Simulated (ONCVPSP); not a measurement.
**Phosphorus: generating and testing an ONCV potential**

Task: generate the file, and judge it by its errors in other configurations, its logarithmic derivatives, its ghosts and its cutoff.

Method: ONCVPSP 4.0.1.1 (patched build), PBEsol, scalar-relativistic.

**1. Settings**

Typed settings, in words:

```json
{"element": "phosphorus (P, Z = 15)", "type": "optimised norm-conserving Vanderbilt (ONCV)", "frozen core": "[He]", "valence charge": "13", "reference configuration": "2s2 2p6 3s2 3p3", "partial waves": "2s+3s: rc 1.00 bohr, ncon 3, nbas 6, qcut 10.5 1/bohr, 2 projectors; 2p+3p: rc 0.90 bohr, ncon 4, nbas 8, qcut 14.1 1/bohr, 2 projectors; d scattering state at 0.19 Ha: rc 0.80 bohr, ncon 5, nbas 8, qcut 13.9 1/bohr, 1 projector", "local potential": "polynomial inside 0.65 bohr (lpopt 5, dvloc0 3 Ha)", "core correction": "polynomial model core, fcfact 0.3"}
```

An earlier all-electron run gives the scale for the radii.

All-electron outer shells of the reference configuration (PBEsol, scalar-relativistic, ld1.x):

```csv
shell,level (eV),outermost node (bohr),outermost maximum (bohr)
1s,-2080.27,–,0.07
2s,-173.57,0.14,0.42
2p,-124.33,–,0.36
3s,-13.92,0.66,1.58
3p,-5.48,0.64,1.83
```

**2. Generating the potential**

P.dat reads:

```
# ATOM AND REFERENCE CONFIGURATION
# atsym  z   nc   nv     iexc    psfile
  P 15.00    1    4  -116133      upf
#
#   n    l    f
    1    0    2.00
    2    0    2.00
    2    1    6.00
    3    0    2.00
    3    1    3.00
#
# PSEUDOPOTENTIAL AND OPTIMIZATION
# lmax
    2
#
#   l,   rc,      ep,       ncon, nbas, qcut
    0    1.00    0.00    3    6   10.50
    1    0.90    0.00    4    8   14.10
    2    0.80    0.19    5    8   13.90
#
# LOCAL POTENTIAL
# lloc, lpopt,  rc(5),   dvloc0
    4    5    0.65    3.00
#
# VANDERBILT-KLEINMAN-BYLANDER PROJECTORs
# l, nproj, debl
    0    2    3.20
    1    2    2.00
    2    1    2.20
#
# MODEL CORE CHARGE
# icmod, fcfact, rcfact
    1    0.30    0.00
#
# LOG DERIVATIVE ANALYSIS
# epsh1, epsh2, depsh
   -8.00    5.00    0.04
#
# OUTPUT GRID
# rlmax, drl
    6.00    0.01
#
# TEST CONFIGURATIONS
# ncnf
    4
# nvcnf
#   n    l    f
    4
    2    0    2.00
    2    1    6.00
    3    0    2.00
    3    1    2.00
#
    4
    2    0    2.00
    2    1    6.00
    3    0    2.00
    3    1    1.00
#
    4
    2    0    2.00
    2    1    6.00
    3    0    2.00
    3    1    0.00
#
    4
    2    0    2.00
    2    1    6.00
    3    0    1.00
    3    1    4.00
#
```

On the command line:

```
$ oncvpsp.x < P.dat > P.out
```

The output, P.out (without the consistency checks and plot data):

```text
ONCVPSP  (Optimized Norm-Conservinng Vanderbilt PSeudopotential)
scalar-relativistic version 4.0.1.1, modified

#   n    l    f        energy (Ha)
    1    0    2.00    -7.6448628E+01
    2    0    2.00    -6.3785399E+00
    2    1    6.00    -4.5690766E+00
    3    0    2.00    -5.1144803E-01
    3    1    3.00    -2.0137692E-01

Reference configufation results
  iterations    25
  all-electron total energy (Ha)   -3.41313405D+02

Begin loop to  construct optimized pseudo wave functions
and semi-local pseudopoentials for all angular momenta

Calculating optimized projector #   1

 for l=   0

    Fraction of norm inside rc  0.966200
    Optimizing pswf for qcut=  10.51 a_B^-1,  ecut=  55.25 Ha
    Residual kinetic energy error=  1.08D-06 Ha

    Energy error per electron        Cutoff
         Ha          eV             Ha
         0.01000     0.27211       29.03
         0.00100     0.02721       37.41
         0.00010     0.00272       44.45
         0.00001     0.00027       50.16

Calculating optimized projector #   2

 for l=   0

    Fraction of norm inside rc  0.074395
    Optimizing pswf for qcut=  10.51 a_B^-1,  ecut=  55.25 Ha
    Residual kinetic energy error=  3.91D-06 Ha

    Energy error per electron        Cutoff
         Ha          eV             Ha
         0.01000     0.27211       22.16
         0.00100     0.02721       30.78
         0.00010     0.00272       37.90
         0.00001     0.00027       44.28

Calculating optimized projector #   1

 for l=   1

    Fraction of norm inside rc  0.935934
    Optimizing pswf for qcut=  14.12 a_B^-1,  ecut=  99.73 Ha
    Residual kinetic energy error=  1.28D-04 Ha

    Energy error per electron        Cutoff
         Ha          eV             Ha
         0.01000     0.27211       76.39
         0.00100     0.02721       88.89
         0.00010     0.00272      104.32
         0.00001     0.00027      257.71

Calculating optimized projector #   2

 for l=   1

    Fraction of norm inside rc  0.034137
    Optimizing pswf for qcut=  14.12 a_B^-1,  ecut=  99.73 Ha
    Residual kinetic energy error=  6.16D-05 Ha

    Energy error per electron        Cutoff
         Ha          eV             Ha
         0.01000     0.27211       63.81
         0.00100     0.02721       82.12
         0.00010     0.00272       96.46
         0.00001     0.00027      195.00

   Wellstate for l =  2  n =  3
     eigenvalue =   0.1900
     asymptotic potential =   0.6900
     half-point radius =  7.0430

Calculating optimized projector #   1

 for l=   2

    Fraction of norm inside rc  0.006516
    Optimizing pswf for qcut=  13.90 a_B^-1,  ecut=  96.57 Ha
    Residual kinetic energy error=  5.28D-06 Ha

    Energy error per electron        Cutoff
         Ha          eV             Ha
         0.01000     0.27211       13.02
         0.00100     0.02721       35.78
         0.00010     0.00272       64.56
         0.00001     0.00027       89.63

Construct Vanderbilt / Kleinmman-Bylander projectors

B matrix Hermiticity error, ll=   0
   1   2    7.7365E-04

  Orthonormal projector coefficients  5.1061E+00 -2.2156E-01

B matrix Hermiticity error, ll=   1
   1   2    4.2080E-04

  Orthonormal projector coefficients -1.5117E+01 -4.8528E+00

Model core correction analysis
  based on d2Exc/dn_idn_j

d2excae - all-electron derivatives

   -8.983826D-02   -8.165724D-02   -3.885840D-03   -2.102378D-03
   -8.174461D-02   -9.017180D-02   -3.981090D-03   -3.014286D-03
   -5.444637D-03   -5.377990D-03   -3.952577D-04   -2.047825D-04
   -2.954641D-03   -3.779231D-03   -2.256323D-04   -1.657762D-04

d2excps - pseudofunction derivatives with no core correction

   -9.376883D-02   -8.544698D-02   -4.866363D-03   -2.785600D-03
   -8.553333D-02   -8.845657D-02   -3.928254D-03   -2.833670D-03
   -6.426079D-03   -5.325216D-03   -4.999635D-04   -2.390690D-04
   -3.637767D-03   -3.598594D-03   -2.599366D-04   -1.587626D-04

rms 2nd derivative error    1.768656E-03

Polynomial model core charge

d2excps - pseudofunction derivatives with core correction

   -8.406358D-02   -8.352294D-02   -3.898602D-03   -2.652474D-03
   -8.360861D-02   -8.785882D-02   -3.734502D-03   -2.785587D-03
   -5.457131D-03   -5.131437D-03   -4.036760D-04   -2.260584D-04
   -3.504568D-03   -3.550516D-03   -2.469260D-04   -1.553581D-04

rms 2nd derivative error    1.704493E-03

Pseudoatom total energy -122.625700

Diagnostic tests using Vanderbilt-Kleinman-Bylander pseudopotentials
  1 or more projectors used as specified by nproj input data

   l    rcore       rmatch      e in        delta e   norm test  slope test

   0   1.0041475   1.0346356  -6.3785399  -0.0000055   1.0003099   1.0002760
   0   1.0041475   1.0346356  -0.5114480   0.0000159   1.0000461   1.0000273

   1   0.9016414   0.9290172  -4.5690766  -0.0000151   1.0002067   1.0002194
   1   0.9016414   0.9290172  -0.2013769   0.0000201   1.0000960   1.0000862

   2   0.8047708   0.8292054   0.1900000   0.0001368   1.0000057   1.0000057

 Testing for bound ghosts
   n   l    E NL Schr. Eq   E Basis Diag.   E Cutoff

   1   0       -6.378545       -6.378531    127.37
   2   0       -0.511432       -0.359121    127.37

   2   1       -4.569092       -4.569041    373.55
   3   1       -0.201357        0.210176    373.55

 Testing for highly-localized positive-energy ghosts
       l    <radius>/rc     E Basis Diag.   E Cutoff

Test configuration 0

   n   l     f        eae           eps        diff
   1   0  2.0000  -76.44862841
   2   0  2.0000   -6.37853986   -6.37854531   -5.45D-06
   2   1  6.0000   -4.56907659   -4.56909171   -1.51D-05
   3   0  2.0000   -0.51144803   -0.51143214    1.59D-05
   3   1  3.0000   -0.20137692   -0.20135683    2.01D-05

    Total energies and differences
      AE_ref= -3.41313405D+02  AE_tst= -3.41313405D+02  dif=  0.00D+00
      PS_ref= -1.22625700D+02  PS_tst= -1.22625700D+02  dif=  9.66D-13
      PSP excitation error= -9.66D-13

Test configuration 1

   n   l     f        eae           eps        diff
   1   0  2.0000  -76.84685028
   2   0  2.0000   -6.76886262   -6.76855323    3.09D-04
   2   1  6.0000   -4.96014388   -4.95898520    1.16D-03
   3   0  2.0000   -0.85361955   -0.85359555    2.40D-05
   3   1  2.0000   -0.52112793   -0.52105777    7.02D-05

    Total energies and differences
      AE_ref= -3.41313405D+02  AE_tst= -3.40957002D+02  dif=  3.56D-01
      PS_ref= -1.22625700D+02  PS_tst= -1.22269315D+02  dif=  3.56D-01
      PSP excitation error=  1.83D-05

Test configuration 2

   n   l     f        eae           eps        diff
   1   0  2.0000  -77.33751556
   2   0  2.0000   -7.24264896   -7.24197406    6.75D-04
   2   1  6.0000   -5.43541786   -5.43208076    3.34D-03
   3   0  2.0000   -1.24568710   -1.24562734    5.98D-05
   3   1  1.0000   -0.89082118   -0.89059890    2.22D-04

    Total energies and differences
      AE_ref= -3.41313405D+02  AE_tst= -3.40254658D+02  dif=  1.06D+00
      PS_ref= -1.22625700D+02  PS_tst= -1.21567067D+02  dif=  1.06D+00
      PSP excitation error=  1.15D-04

Test configuration 3

   n   l     f        eae           eps        diff
   1   0  2.0000  -77.91121725
   2   0  2.0000   -7.78884826   -7.78772337    1.12D-03
   2   1  6.0000   -5.98397377   -5.97725377    6.72D-03
   3   0  2.0000   -1.67407012   -1.67390979    1.60D-04

    Total energies and differences
      AE_ref= -3.41313405D+02  AE_tst= -3.39162989D+02  dif=  2.15D+00
      PS_ref= -1.22625700D+02  PS_tst= -1.20475714D+02  dif=  2.15D+00
      PSP excitation error=  4.31D-04

Test configuration 4

   n   l     f        eae           eps        diff
   1   0  2.0000  -76.50625295
   2   0  2.0000   -6.43484069   -6.43726259   -2.42D-03
   2   1  6.0000   -4.62487762   -4.62715144   -2.27D-03
   3   0  1.0000   -0.53739209   -0.53744922   -5.71D-05
   3   1  4.0000   -0.22212799   -0.22212748    5.11D-07

    Total energies and differences
      AE_ref= -3.41313405D+02  AE_tst= -3.41000694D+02  dif=  3.13D-01
      PS_ref= -1.22625700D+02  PS_tst= -1.22312950D+02  dif=  3.13D-01
      PSP excitation error= -3.81D-05
```

Run time: 3.4 s. Hardware: 1 thread of Neoverse-V2, shared host.

All-electron and pseudo partial waves u(r) = r·R(r), from the program's wave files:

```tsv
r (bohr)	2p AE	2p PS
0.050	0.1868	0.0585
0.100	0.5257	0.2238
0.150	0.8477	0.4674
0.200	1.0966	0.7489
0.250	1.2621	1.0247
0.300	1.3516	1.2550
0.350	1.3809	1.4140
0.400	1.3641	1.4892
0.450	1.3156	1.4863
0.500	1.2454	1.4188
0.550	1.1624	1.3088
0.600	1.0727	1.1779
0.650	0.9809	1.0445
0.700	0.8901	0.9213
0.750	0.8027	0.8140
0.800	0.7200	0.7223
0.850	0.6430	0.6430
0.900	0.5720	0.5719
0.950	0.5072	0.5071
1.000	0.4485	0.4484
1.050	0.3957	0.3956
1.100	0.3484	0.3483
1.150	0.3063	0.3062
1.200	0.2688	0.2688
1.250	0.2356	0.2356
1.300	0.2062	0.2062
```

Densities times 4π (e/bohr³); a dash where the program caps the true core:

```tsv
r (bohr)	pseudo valence	true core	model core
0.050	70.47	–	702.7
0.150	115.1	314.2	258.1
0.250	146.9	18.16	18.16
0.350	130.3	1.118	1.118
0.450	85.19	0.07168	0.07168
0.550	44.74	0.004798	0.004798
0.650	21.02	0.000325	0.000325
0.750	10	2.259e-05	2.259e-05
0.850	5.261	1.572e-06	1.572e-06
0.950	3.149	1e-07	1e-07
1.050	2.189	0	0
1.150	1.739	0	0
1.250	1.501	0	0
```

**3. The configuration tests of the same run**

Excitation and ionisation energies from 2s2 2p6 3s2 3p3, with the error of the potential.

| valence configuration | charge | ΔE all-electron (eV) | error AE − PS (meV) |
| --- | --- | --- | --- |
| 2s2 2p6 3s2 3p2 | +1 | 9.698 | +0.5 |
| 2s2 2p6 3s2 3p1 | +2 | 28.810 | +3.1 |
| 2s2 2p6 3s2 3p0 | +3 | 58.516 | +12 |
| 2s2 2p6 3s1 3p4 | 0 | 8.509 | -1.0 |

**4. Scattering by logarithmic derivatives**

Taken from the files of the generation run. The phase is arctan(r·R′/R) of the radial function R, unwrapped, with energies in Ha. A pole is an energy at which the radial function vanishes at the test radius. The pseudo phase is shifted by a multiple of π to meet the all-electron one at the reference energy. Levels narrower than the energy grid can be missing from the poles. The last column is the largest difference on the grid between −0.5 and +0.5 Ha.

| channel | radius (bohr) | reference (Ha) | poles AE | poles PS | window around the reference with phases within 0.05 rad (Ha) | largest difference near zero (rad) |
| --- | --- | --- | --- | --- | --- | --- |
| s | 1.02 | -0.51 | -5.77 | -5.77 | the whole range | 0.000 |
| p | 0.91 | -0.20 | -3.63 | -3.63 | the whole range | 0.000 |
| d | 0.81 | 0.19 | none | none | the whole range | 0.000 |

Phases (rad) along the scan:

```tsv
E (Ha)	s AE	s PS	d AE	d PS
-7.96	0.762	0.762	1.170	1.170
-7.24	-0.074	-0.074	1.148	1.148
-6.52	-1.219	-1.219	1.123	1.123
-5.80	-1.562	-1.562	1.094	1.094
-5.08	-1.704	-1.704	1.059	1.059
-4.36	-1.795	-1.795	1.018	1.018
-3.64	-1.869	-1.870	0.968	0.969
-2.92	-1.944	-1.944	0.907	0.907
-2.20	-2.028	-2.028	0.830	0.830
-1.48	-2.134	-2.134	0.732	0.732
-0.76	-2.277	-2.277	0.605	0.605
-0.04	-2.486	-2.486	0.441	0.441
0.68	-2.793	-2.793	0.231	0.231
1.40	-3.197	-3.198	-0.019	-0.019
2.12	-3.604	-3.606	-0.288	-0.287
2.84	-3.914	-3.916	-0.540	-0.539
3.56	-4.123	-4.125	-0.751	-0.750
4.28	-4.263	-4.266	-0.918	-0.916
5.00	-4.362	-4.365	-1.047	-1.045
```

**5. Plane-wave cutoff and ghosts**

From the same output: the cutoffs (Ha) at which the residual kinetic energy of the hardest occupied pseudo-wave falls to 1 and 0.1 mHa per electron are 89 Ha and 104 Ha.

The program's own ghost test: no bound ghost flagged; no localised positive-energy state flagged.

Cutoff (Ha) at which the first wave of each channel reaches a given error (Ha per electron):

```tsv
error	s	p	d
1.0e-02	29.0	76.4	13.0
3.2e-03	33.4	83.0	23.0
1.0e-03	37.4	88.9	35.8
3.2e-04	41.1	94.3	50.2
1.0e-04	44.4	104.3	64.6
3.2e-05	47.3	220.3	77.8
1.0e-05	50.2	257.7	89.6
```

**6. Results**

```
                                                quantity                         value
  cutoffs for 1 and 0.1 mHa per electron, occupied waves              89 Ha and 104 Ha
                                            bound ghosts                    none found
                                          GHOST(+) flags            none at low energy
                            largest test error (AE − PS)  +12 meV, for 2s2 2p6 3s2 3p0
largest phase difference near zero energy, channels read                     0.000 rad
 rms error of d²Exc/dn², without and with the model core             1.77 and 1.70 mHa
```

**Reading.** By total energies transferability is good: the largest error is 12 meV on 58.5 eV, for 2s2 2p6 3s2 3p0. By its cutoff, 89 Ha for the looser tolerance, it is very hard. The program's ghost test flags no bound state. Near zero energy the phases of the channels with partial waves agree within 0.001 rad. These are tests on the free atom; a crystal test is still owed.
